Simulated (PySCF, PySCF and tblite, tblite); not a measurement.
# C10H16: conformers and averaged spectra, part 3 of 3

PySCF and tblite. Atoms count from 0. The steps go on from the part before.

## (10) Averages: properties at PBE0/pcSseg-1

The job: settings as JSON, then the geometry in Å.

```
{"job": {"study": "conf", "smiles": "C/C1=C/CC/C=C\\[C@@H](C)C1", "search": {"seed": 3951, "n_embed": 60, "ff_keep": 14, "window": 3.0, "nmax": 7, "temps": [220, 260, 298.15, 340, 380], "t_ref": 298.15, "order": 0.001}, "level": {"nmr": {"xc": "PBE0", "basis": "pcSseg-1"}}, "kind": "conf"}, "charge": 0, "multiplicity": 1}
C     -0.783798     2.577800    -0.650602
C     -0.042270     1.467864     0.035448
C      1.284027     1.421018     0.028279
C      2.188887     0.391266     0.645429
C      1.721620    -1.072850     0.520422
C      1.116432    -1.346933    -0.821027
C     -0.150045    -1.169794    -1.164094
C     -1.293101    -0.693013    -0.305905
C     -1.920144    -1.875211     0.440475
C     -0.920891     0.432897     0.680425
H     -0.102296     3.260853    -1.150846
H     -1.373468     3.142115     0.072298
H     -1.470571     2.167669    -1.390310
H      1.814040     2.223179    -0.471025
H      3.164470     0.482158     0.162200
H      2.334267     0.623200     1.706389
H      2.591447    -1.719199     0.662370
H      1.011332    -1.313142     1.308507
H      1.810216    -1.691452    -1.577612
H     -0.438361    -1.414819    -2.179203
H     -2.052811    -0.290440    -0.986516
H     -2.778496    -1.544759     1.022141
H     -1.197178    -2.328596     1.114608
H     -2.250657    -2.635498    -0.263949
H     -0.435067     0.021839     1.562449
H     -1.848627     0.906462     1.012922
```

Standard output:

```text
conformer  sym    E(xTB)   E(DFT)   G(298.15 K)  weight  dipole/D
    1     C1      0.000    1.459    1.409   0.0635    0.254
    2     C1      0.243    0.774    0.637   0.2340    0.254
    3     C1      0.500    0.000    0.000   0.6858    0.297
    4     C1      0.958    2.186    2.203   0.0167    0.282

mean shielding (ppm) by class
class atoms           220 K      260 K   298.15 K      340 K      380 K
  0 C  0            157.988      157.9    157.828    157.762    157.708
  1 C  1             40.879     40.744     40.629      40.52      40.43
  2 C  2             56.401     56.314     56.229     56.141     56.061
  3 C  3            156.853    156.758    156.681     156.61    156.554
  4 C  4            155.929    155.907    155.879    155.846    155.813
  5 C  5             51.134     50.998     50.873     50.746     50.636
  6 C  6             42.773     42.681     42.589     42.491     42.402
  7 C  7            149.364    149.374    149.382    149.389    149.396
  8 C  8            163.774    163.622    163.488    163.354    163.238
  9 C  9            142.344    142.309    142.275    142.238    142.207
 10 H  10,11,12      29.881     29.881      29.88     29.879     29.879
 11 H  13            26.118     26.107     26.097     26.086     26.077
 12 H  14            29.602     29.586     29.574     29.563     29.553
 13 H  15            29.227      29.26     29.288     29.315     29.337
 14 H  16            29.603     29.582     29.566     29.552     29.542
 15 H  17            29.175     29.205      29.23     29.253     29.273
 16 H  18            25.963     25.951     25.939     25.927     25.916
 17 H  19            25.804      25.82     25.833     25.843     25.851
 18 H  20            29.283     29.275     29.269     29.264      29.26
 19 H  21,22,23       30.55     30.554     30.558     30.561     30.563
 20 H  24            29.415     29.459     29.492     29.522     29.545
 21 H  25            29.699     29.669     29.647     29.628     29.614
```

It took 4.9 min on 1 thread of Arm Neoverse V1, shared host. This counts the runs that the step sums up.

Energies: PBE0/pcSseg-1 with D3(BJ).

The conformers at 298 K:

| no. | group | mirror pair | ΔE xTB | ΔE DFT | ΔG | weight (%) | μ (D) | A, B, C (GHz) |
| --- | --- | --- | --- | --- | --- | --- | --- | --- |
| 1 | C1 | no | 0.00 | 1.46 | 1.41 | 6.4 | 0.25 | 1.48, 1.40, 0.79 |
| 2 | C1 | no | 0.24 | 0.77 | 0.64 | 23.4 | 0.25 | 1.48, 1.37, 0.90 |
| 3 | C1 | no | 0.50 | 0.00 | 0.00 | 68.6 | 0.30 | 1.57, 1.37, 0.91 |
| 4 | C1 | no | 0.96 | 2.19 | 2.20 | 1.7 | 0.28 | 1.71, 1.32, 0.91 |

Energies in kcal/mol. ΔG holds xTB vibrations and rotation, symmetry numbers and mirror pairs.

Weights (%) by temperature:

| no. | 220 K | 260 K | 298 K | 340 K | 380 K |
| --- | --- | --- | --- | --- | --- |
| 3 | 77.9 | 72.8 | 68.6 | 64.5 | 61.2 |
| 2 | 18.3 | 21.3 | 23.4 | 25.1 | 26.3 |
| 1 | 3.2 | 4.8 | 6.4 | 8.0 | 9.4 |
| 4 | 0.6 | 1.1 | 1.7 | 2.4 | 3.1 |

Other ways of weighting, at the same temperature:

| scheme | 3 | 2 | 1 | 4 | mean μ (D) |
| --- | --- | --- | --- | --- | --- |
| DFT free energy | 69 | 23 | 6 | 2 | 0.28 |
| DFT energy, symmetry counted | 72 | 20 | 6 | 2 | 0.29 |
| DFT energy alone | 72 | 20 | 6 | 2 | 0.29 |
| xTB energy, symmetry counted | 19 | 29 | 44 | 9 | 0.26 |
| xTB free energy | 17 | 33 | 43 | 8 | 0.26 |
| lowest conformer only | 100 | 0 | 0 | 0 | 0.30 |
| equal weights | 25 | 25 | 25 | 25 | 0.27 |
| conformers found from three starts alone | 92 | 0 | 8 | 0 | 0.29 |

Shifts against references run at the same level (¹³C TMS 186.9, ¹H TMS 31.72 ppm of shielding), by class of atoms, at 298 K:

| atoms | environment | no. 3 | no. 2 | no. 1 | average |
| --- | --- | --- | --- | --- | --- |
| C1 | fully substituted alkene carbon | 145.5 | 147.5 | 150.4 | 146.3 |
| C6 | alkene CH | 144.0 | 143.7 | 149.9 | 144.3 |
| C5 | alkene CH | 135.4 | 136.6 | 140.9 | 136.1 |
| C2 | alkene CH | 130.4 | 130.4 | 135.3 | 130.7 |
| C9 | allylic sp3 CH2 | 44.5 | 44.2 | 47.8 | 44.7 |
| C7 | allylic sp3 CH | 37.7 | 36.8 | 39.6 | 37.5 |
| C4 | allylic sp3 CH2 | 31.1 | 30.3 | 33.7 | 31.0 |
| C3 | allylic sp3 CH2 | 29.7 | 31.4 | 32.9 | 30.2 |
| C0 | allylic methyl carbon | 28.5 | 30.7 | 29.1 | 29.1 |
| C8 | methyl carbon | 22.6 | 24.7 | 26.7 | 23.4 |
| H19 | hydrogen on an alkene CH | 6.00 | 5.50 | 6.04 | 5.88 |
| H18 | hydrogen on an alkene CH | 5.73 | 5.75 | 6.39 | 5.78 |
| H13 | hydrogen on an alkene CH | 5.57 | 5.61 | 6.17 | 5.62 |
| H17 | hydrogen on an allylic sp3 CH2 | 2.68 | 2.06 | 2.15 | 2.49 |
| H20 | hydrogen on an allylic sp3 CH | 2.38 | 2.67 | 2.21 | 2.45 |
| H15 | hydrogen on an allylic sp3 CH2 | 2.63 | 1.99 | 1.95 | 2.43 |
| H24 | hydrogen on an allylic sp3 CH2 | 2.54 | 1.27 | 2.50 | 2.22 |
| H16 | hydrogen on an allylic sp3 CH2 | 1.99 | 2.62 | 2.06 | 2.15 |
| H14 | hydrogen on an allylic sp3 CH2 | 2.04 | 2.43 | 2.10 | 2.14 |
| H25 | hydrogen on an allylic sp3 CH2 | 1.83 | 2.88 | 1.48 | 2.07 |
| H10, H11, H12 | hydrogen on an allylic methyl carbon | 1.84 | 1.78 | 1.95 | 1.84 |
| H21, H22, H23 | hydrogen on a methyl carbon | 1.19 | 1.07 | 1.13 | 1.16 |

Effective distances for nuclear Overhauser effects, ⟨r⁻⁶⟩^(−1/6) over all pairs of two classes (Å): H14···H15 1.76; H16···H17 1.76; H24···H25 1.76; H17···H24 2.11; H18···H19 2.35; H14···H16 2.36; H20···H25 2.36; H13···H14 2.38.

## (11) Summary of results

The summary covers parts 1 to 3.

| quantity | value |
| --- | --- |
| conformers | 4; the first in weight is no. 3 (C1), 69 % at 298 K |
| root-mean-square dipole | 0.28 D |
| averaged ¹³C shifts (PBE0/pcSseg-1) | 146.3, 144.3, 136.1, 130.7, 44.7, 37.5, 31.0, 30.2, 29.1, 23.4 ppm |
| averaged ¹H shifts (PBE0/pcSseg-1) | 5.88, 5.78, 5.62, 2.49, 2.45, 2.43, 2.22, 2.15, 2.14, 2.07, 1.84, 1.16 ppm |

In words: Conformer 3 leads with 69 % at 298 K, and its share goes from 78 % at 220 K to 61 % at 380 K. xTB puts no. 1 lowest, DFT no. 3. Among conformers over 5 %, H25 differs by 1.39 ppm, while the average moves by 0.09 ppm from 220 to 380 K.
